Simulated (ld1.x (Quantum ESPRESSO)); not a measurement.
# Br: generating and testing an ultrasoft potential, part 2 of 2

Task: generate the file, and judge it by its errors in other configurations, its logarithmic derivatives, its ghosts and its cutoff.

ld1.x (Quantum ESPRESSO) 7.5; PBE, scalar-relativistic. Step numbers count through all parts.

**3. Configuration tests**

Br.test.in reads:

```
 &input
   title='Br', zed=35., rel=1, dft='PBE', iswitch=2,
   config='[Ar] 3d10 4s2 4p5 4f-2'
 /
 &test
   file_pseudo='Br.UPF', nconf=8,
   configts(1)='3p6 3d10 4s2 4p5',
   configts(2)='3p6 3d10 4s2 4p4',
   configts(3)='3p6 3d10 4s2 4p3',
   configts(4)='3p6 3d10 4s2 4p2',
   configts(5)='3p6 3d10 4s2 4p1',
   configts(6)='3p6 3d9 4s2 4p5',
   configts(7)='3p6 3d10 4s2 4p4.5',
   configts(8)='3p6 3d10 4s1 4p6'
 /
```

Launch:

```sh
$ ld1.x < Br.test.in > Br.test.out
```

Br.test.out, the pseudopotential blocks:

```text
     ---------------------- Testing the pseudopotential ----------------------

     Br
     scalar relativistic calculation

     atomic number is 35.00   valence charge is 23.00
     dft =PBE   lsd =0 sic =0 latt =0  beta=0.20 tr2=1.0E-14
     mesh =1213 r(mesh) =  98.95369 xmin = -7.00 dx = 0.01250

     n l     nl             e AE (Ry)        e PS (Ry)    De AE-PS (Ry)
     2 1     3P   1( 6.00)      -12.75145      -12.75099       -0.00046
     3 2     3D   1(10.00)       -4.90371       -4.90318       -0.00053
     1 0     4S   1( 2.00)       -1.47984       -1.47978       -0.00005
     3 1     4P   1( 5.00)       -0.57767       -0.57758       -0.00009

     eps = 2.8E-15  iter = 11

     Etot =   -5212.829535 Ry,   -2606.414768 Ha,  -70924.158959 eV
     Etotps =  -675.077843 Ry,    -337.538922 Ha,   -9184.901968 eV

     Ekin =     463.646655 Ry,     231.823328 Ha,    6308.234106 eV
     Encl =   -1668.438768 Ry,    -834.219384 Ha,  -22700.265873 eV
     Ehrt =     551.167499 Ry,     275.583749 Ha,    7499.015845 eV
     Ecxc =     -65.429195 Ry,     -32.714597 Ha,    -890.209543 eV
     (Ecc =      -5.824455 Ry,      -2.912227 Ha,     -79.245742 eV)
     Epseu=      43.975966 Ry,      21.987983 Ha,     598.323496 eV

     ---------------------- End of pseudopotential test ----------------------

     ---------------------- Testing the pseudopotential ----------------------

     Br
     scalar relativistic calculation

     atomic number is 35.00   valence charge is 23.00
     dft =PBE   lsd =0 sic =0 latt =0  beta=0.20 tr2=1.0E-14
     mesh =1213 r(mesh) =  98.95369 xmin = -7.00 dx = 0.01250

     n l     nl             e AE (Ry)        e PS (Ry)    De AE-PS (Ry)
     2 1     3P   1( 6.00)      -13.57565      -13.57494       -0.00071
     3 2     3D   1(10.00)       -5.72681       -5.72477       -0.00204
     1 0     4S   1( 2.00)       -2.23398       -2.23364       -0.00034
     3 1     4P   1( 4.00)       -1.28406       -1.28393       -0.00013

     eps = 6.9E-15  iter = 12

     Etot =   -5211.906836 Ry,   -2605.953418 Ha,  -70911.604995 eV
     Etotps =  -674.155094 Ry,    -337.077547 Ha,   -9172.347322 eV
     dEtot_ae =       0.922699 Ry
     dEtot_ps =       0.922749 Ry,   Delta E=      -0.000050 Ry

     Ekin =     461.326050 Ry,     230.663025 Ha,    6276.660662 eV
     Encl =   -1649.885477 Ry,    -824.942738 Ha,  -22447.835486 eV
     Ehrt =     533.121506 Ry,     266.560753 Ha,    7253.487601 eV
     Ecxc =     -64.767433 Ry,     -32.383717 Ha,    -881.205823 eV
     (Ecc =      -5.824455 Ry,      -2.912227 Ha,     -79.245742 eV)
     Epseu=      46.050261 Ry,      23.025131 Ha,     626.545723 eV

     ---------------------- End of pseudopotential test ----------------------

     ---------------------- Testing the pseudopotential ----------------------

     Br
     scalar relativistic calculation

     atomic number is 35.00   valence charge is 23.00
     dft =PBE   lsd =0 sic =0 latt =0  beta=0.20 tr2=1.0E-14
     mesh =1213 r(mesh) =  98.95369 xmin = -7.00 dx = 0.01250

     n l     nl             e AE (Ry)        e PS (Ry)    De AE-PS (Ry)
     2 1     3P   1( 6.00)      -14.52376      -14.52303       -0.00073
     3 2     3D   1(10.00)       -6.67274       -6.66843       -0.00431
     1 0     4S   1( 2.00)       -3.07502       -3.07423       -0.00079
     3 1     4P   1( 3.00)       -2.07453       -2.07446       -0.00007

     eps = 7.9E-15  iter = 18

     Etot =   -5210.233974 Ry,   -2605.116987 Ha,  -70888.844544 eV
     Etotps =  -672.482062 Ry,    -336.241031 Ha,   -9149.584572 eV
     dEtot_ae =       2.595562 Ry
     dEtot_ps =       2.595781 Ry,   Delta E=      -0.000219 Ry

     Ekin =     457.418040 Ry,     228.709020 Ha,    6223.489475 eV
     Encl =   -1628.757641 Ry,    -814.378821 Ha,  -22160.376638 eV
     Ehrt =     513.310696 Ry,     256.655348 Ha,    6983.947804 eV
     Ecxc =     -64.001392 Ry,     -32.000696 Ha,    -870.783297 eV
     (Ecc =      -5.824455 Ry,      -2.912227 Ha,     -79.245742 eV)
     Epseu=      49.548235 Ry,      24.774118 Ha,     674.138085 eV

     ---------------------- End of pseudopotential test ----------------------

     ---------------------- Testing the pseudopotential ----------------------

     Br
     scalar relativistic calculation

     atomic number is 35.00   valence charge is 23.00
     dft =PBE   lsd =0 sic =0 latt =0  beta=0.20 tr2=1.0E-14
     mesh =1213 r(mesh) =  98.95369 xmin = -7.00 dx = 0.01250

     n l     nl             e AE (Ry)        e PS (Ry)    De AE-PS (Ry)
     2 1     3P   1( 6.00)      -15.57613      -15.57601       -0.00012
     3 2     3D   1(10.00)       -7.72172       -7.71446       -0.00727  !
     1 0     4S   1( 2.00)       -3.98388       -3.98249       -0.00140
     3 1     4P   1( 2.00)       -2.93163       -2.93188        0.00025

     eps = 4.2E-15  iter = 15

     Etot =   -5207.736308 Ry,   -2603.868154 Ha,  -70854.862071 eV
     Etotps =  -669.983920 Ry,    -334.991960 Ha,   -9115.595612 eV
     dEtot_ae =       5.093227 Ry
     dEtot_ps =       5.093923 Ry,   Delta E=      -0.000696 Ry

     Ekin =     451.725641 Ry,     225.862820 Ha,    6146.040443 eV
     Encl =   -1605.546967 Ry,    -802.773483 Ha,  -21844.579321 eV
     Ehrt =     492.307561 Ry,     246.153780 Ha,    6698.185597 eV
     Ecxc =     -63.162142 Ry,     -31.581071 Ha,    -859.364725 eV
     (Ecc =      -5.824455 Ry,      -2.912227 Ha,     -79.245742 eV)
     Epseu=      54.691987 Ry,      27.345994 Ha,     744.122395 eV

     ---------------------- End of pseudopotential test ----------------------

     ---------------------- Testing the pseudopotential ----------------------

     Br
     scalar relativistic calculation

     atomic number is 35.00   valence charge is 23.00
     dft =PBE   lsd =0 sic =0 latt =0  beta=0.20 tr2=1.0E-14
     mesh =1213 r(mesh) =  98.95369 xmin = -7.00 dx = 0.01250

     n l     nl             e AE (Ry)        e PS (Ry)    De AE-PS (Ry)
     2 1     3P   1( 6.00)      -16.72036      -16.72225        0.00190
     3 2     3D   1(10.00)       -8.86124       -8.85054       -0.01069  !
     1 0     4S   1( 2.00)       -4.94764       -4.94557       -0.00206
     3 1     4P   1( 1.00)       -3.84312       -3.84434        0.00122

     eps = 9.6E-15  iter = 11

     Etot =   -5204.353576 Ry,   -2602.176788 Ha,  -70808.837653 eV
     Etotps =  -666.599967 Ry,    -333.299984 Ha,   -9069.554589 eV
     dEtot_ae =       8.475960 Ry
     dEtot_ps =       8.477876 Ry,   Delta E=      -0.001916 Ry

     Ekin =     443.997311 Ry,     221.998656 Ha,    6040.891163 eV
     Encl =   -1580.588032 Ry,    -790.294016 Ha,  -21504.995713 eV
     Ehrt =     470.490741 Ry,     235.245371 Ha,    6401.352640 eV
     Ecxc =     -62.274700 Ry,     -31.137350 Ha,    -847.290464 eV
     (Ecc =      -5.824455 Ry,      -2.912227 Ha,     -79.245742 eV)
     Epseu=      61.774713 Ry,      30.887356 Ha,     840.487785 eV

     ---------------------- End of pseudopotential test ----------------------

     ---------------------- Testing the pseudopotential ----------------------

     Br
     scalar relativistic calculation

     atomic number is 35.00   valence charge is 23.00
     dft =PBE   lsd =0 sic =0 latt =0  beta=0.20 tr2=1.0E-14
     mesh =1213 r(mesh) =  98.95369 xmin = -7.00 dx = 0.01250

     n l     nl             e AE (Ry)        e PS (Ry)    De AE-PS (Ry)
     2 1     3P   1( 6.00)      -14.53223      -14.51090       -0.02133  !
     3 2     3D   1( 9.00)       -6.67139       -6.67003       -0.00136
     1 0     4S   1( 2.00)       -2.43448       -2.44293        0.00845  !
     3 1     4P   1( 5.00)       -1.41941       -1.41700       -0.00241

     eps = 8.8E-15  iter = 21

     Etot =   -5207.064048 Ry,   -2603.532024 Ha,  -70845.715513 eV
     Etotps =  -669.311825 Ry,    -334.655912 Ha,   -9106.451288 eV
     dEtot_ae =       5.765487 Ry
     dEtot_ps =       5.766019 Ry,   Delta E=      -0.000532 Ry

     Ekin =     459.736373 Ry,     229.868187 Ha,    6255.032015 eV
     Encl =   -1617.661664 Ry,    -808.830832 Ha,  -22009.408183 eV
     Ehrt =     517.182860 Ry,     258.591430 Ha,    7036.631285 eV
     Ecxc =     -63.361496 Ry,     -31.680748 Ha,    -862.077069 eV
     (Ecc =      -5.824455 Ry,      -2.912227 Ha,     -79.245742 eV)
     Epseu=      34.792102 Ry,      17.396051 Ha,     473.370663 eV

     ---------------------- End of pseudopotential test ----------------------

     ---------------------- Testing the pseudopotential ----------------------

     Br
     scalar relativistic calculation

     atomic number is 35.00   valence charge is 23.00
     dft =PBE   lsd =0 sic =0 latt =0  beta=0.20 tr2=1.0E-14
     mesh =1213 r(mesh) =  98.95369 xmin = -7.00 dx = 0.01250

     n l     nl             e AE (Ry)        e PS (Ry)    De AE-PS (Ry)
     2 1     3P   1( 6.00)      -13.14633      -13.14573       -0.00060
     3 2     3D   1(10.00)       -5.29816       -5.29698       -0.00119
     1 0     4S   1( 2.00)       -1.84438       -1.84420       -0.00018
     3 1     4P   1( 4.50)       -0.91887       -0.91875       -0.00011

     eps = 7.7E-15  iter =  9

     Etot =   -5212.456550 Ry,   -2606.228275 Ha,  -70919.084238 eV
     Etotps =  -674.704847 Ry,    -337.352424 Ha,   -9179.827098 eV
     dEtot_ae =       0.372985 Ry
     dEtot_ps =       0.372996 Ry,   Delta E=      -0.000011 Ry

     Ekin =     462.674160 Ry,     231.337080 Ha,    6295.002636 eV
     Encl =   -1659.525899 Ry,    -829.762950 Ha,  -22579.000117 eV
     Ehrt =     542.413909 Ry,     271.206955 Ha,    7379.917192 eV
     Ecxc =     -65.113790 Ry,     -32.556895 Ha,    -885.918248 eV
     (Ecc =      -5.824455 Ry,      -2.912227 Ha,     -79.245742 eV)
     Epseu=      44.846774 Ry,      22.423387 Ha,     610.171439 eV

     ---------------------- End of pseudopotential test ----------------------

     ---------------------- Testing the pseudopotential ----------------------

     Br
     scalar relativistic calculation

     atomic number is 35.00   valence charge is 23.00
     dft =PBE   lsd =0 sic =0 latt =0  beta=0.20 tr2=1.0E-14
     mesh =1213 r(mesh) =  98.95369 xmin = -7.00 dx = 0.01250

     n l     nl             e AE (Ry)        e PS (Ry)    De AE-PS (Ry)
     2 1     3P   1( 6.00)      -12.86733      -12.86725       -0.00007
     3 2     3D   1(10.00)       -5.01740       -5.02500        0.00760  !
     1 0     4S   1( 1.00)       -1.53798       -1.53926        0.00129
     3 1     4P   1( 6.00)       -0.62168       -0.62150       -0.00018

     eps = 6.6E-15  iter = 10

     Etot =   -5211.920279 Ry,   -2605.960139 Ha,  -70911.787892 eV
     Etotps =  -674.167789 Ry,    -337.083895 Ha,   -9172.520055 eV
     dEtot_ae =       0.909257 Ry
     dEtot_ps =       0.910054 Ry,   Delta E=      -0.000797 Ry

     Ekin =     472.381284 Ry,     236.190642 Ha,    6427.074789 eV
     Encl =   -1663.562135 Ry,    -831.781068 Ha,  -22633.915900 eV
     Ehrt =     548.911609 Ry,     274.455804 Ha,    7468.322901 eV
     Ecxc =     -65.359106 Ry,     -32.679553 Ha,    -889.255937 eV
     (Ecc =      -5.824455 Ry,      -2.912227 Ha,     -79.245742 eV)
     Epseu=      33.460559 Ry,      16.730279 Ha,     455.254092 eV

     ---------------------- End of pseudopotential test ----------------------
```

Energies count from the reference configuration 3p6 3d10 4s2 4p5; the error is all-electron less pseudo.

```csv
valence configuration,charge,ΔE all-electron (eV),error AE − PS (meV)
3p6 3d10 4s2 4p4,+1,12.554,-0.7
3p6 3d10 4s2 4p3,+2,35.314,-3.0
3p6 3d10 4s2 4p2,+3,69.297,-9.5
3p6 3d10 4s2 4p1,+4,115.321,-26
3p6 3d9 4s2 4p5,+1,78.443,-7.2
3p6 3d10 4s2 4p4.5,+0.5,5.075,-0.1
3p6 3d10 4s1 4p6,0,12.371,-11
```

**4. Logarithmic derivatives**

Taken from the files of the generation run. The phase is arctan(r·u′/u) with u = r·R, unwrapped, with energies in Ry. A pole is an energy at which the radial function vanishes at the test radius. The pseudo phase is shifted by a multiple of π to meet the all-electron one at the reference energy. Levels narrower than the energy grid can be missing from the poles. Left out: p, f, where the overlap operator is not positive , so their phases aren't trusted. The last column is the largest difference on the grid between −1 and +1 Ry.

```tsv
channel	radius (bohr)	reference (Ry)	poles AE	poles PS	window around the reference with phases within 0.05 rad (Ry)	largest difference near zero (rad)
s	1.61	-1.48	3.50	3.37	below 4.6	0.000
d	1.61	-4.90	-4.77	-4.77	the whole range	0.001
```

Phases (rad) along the scan:

| E (Ry) | d AE | d PS | s AE | s PS |
| --- | --- | --- | --- | --- |
| -15.00 | 1.408 | 1.408 | 1.394 | 1.391 |
| -14.04 | 1.402 | 1.402 | 1.385 | 1.383 |
| -13.08 | 1.396 | 1.396 | 1.376 | 1.374 |
| -12.12 | 1.389 | 1.389 | 1.365 | 1.364 |
| -11.16 | 1.380 | 1.380 | 1.353 | 1.352 |
| -10.20 | 1.370 | 1.370 | 1.338 | 1.337 |
| -9.24 | 1.359 | 1.359 | 1.320 | 1.319 |
| -8.28 | 1.344 | 1.344 | 1.298 | 1.297 |
| -7.32 | 1.323 | 1.323 | 1.268 | 1.268 |
| -6.36 | 1.288 | 1.288 | 1.228 | 1.227 |
| -5.40 | 1.149 | 1.149 | 1.168 | 1.168 |
| -4.44 | -1.727 | -1.727 | 1.072 | 1.071 |
| -3.48 | -1.826 | -1.826 | 0.889 | 0.889 |
| -2.52 | -1.880 | -1.880 | 0.466 | 0.465 |
| -1.56 | -1.939 | -1.939 | -0.400 | -0.400 |
| -0.60 | -2.022 | -2.022 | -1.033 | -1.033 |
| 0.36 | -2.158 | -2.159 | -1.297 | -1.297 |
| 1.32 | -2.426 | -2.428 | -1.426 | -1.427 |
| 2.28 | -3.015 | -3.021 | -1.504 | -1.506 |
| 3.24 | -3.806 | -3.813 | -1.559 | -1.564 |
| 4.20 | -4.242 | -4.246 | -1.601 | -1.622 |

**5. Plane-wave convergence, by spherical Bessel functions**

A separate test, outside the generator: the pseudo-atom's Hamiltonian at the reference potential is diagonalised in spherical Bessel functions j_l(qr) that vanish at 20 bohr, with q² up to the cutoff.

Even at 400 Ry an occupied level stays 7 mRy from its reference, so no cutoffs are read. The overlap operator is not positive in p, f (lowest eigenvalue -0.399), so the test is not defined there. Ghost test: ghost state, bound below the all-electron valence or empty levels of the same l: s at -1371.6 eV (p, f not tested).

**6. Summary of results**

This closing draws on all 2 parts.

| quantity | value |
| --- | --- |
| cutoffs | not determined |
| bound ghosts | s at -1371.64 eV |
| largest test error (AE − PS) | -26 meV, for 3p6 3d10 4s2 4p1 |
| largest phase difference near zero energy, channels read | 0.001 rad |
| lowest eigenvalue of the overlap (Bessel basis) | -0.399 (p) |
| density cutoff estimated by the generator | 2630 Ry |

In words: A bound ghost (s) makes it unfit for use: electrons can fall into a state that the atom doesn't have. The overlap operator is not positive definite in p, f, so a plane-wave run would break down once the basis is large enough. The worst unpolarised test, 3p6 3d10 4s2 4p1, is off by 26 meV on 115.3 eV; by total energies transferability rates as fair. That test lies far up in energy; among those under 40 eV, nearer to bonding, the largest error is 11 meV. Even at 400 Ry an occupied level stays 7 mRy from its reference, so no cutoffs are read. Near zero energy the phases of the channels with partial waves that could be evaluated agree within 0.001 rad.

Time and hardware: the calculation behind this needed 3.2 s (wall time) on one thread of Arm Neoverse V1. The machine was shared with other jobs.
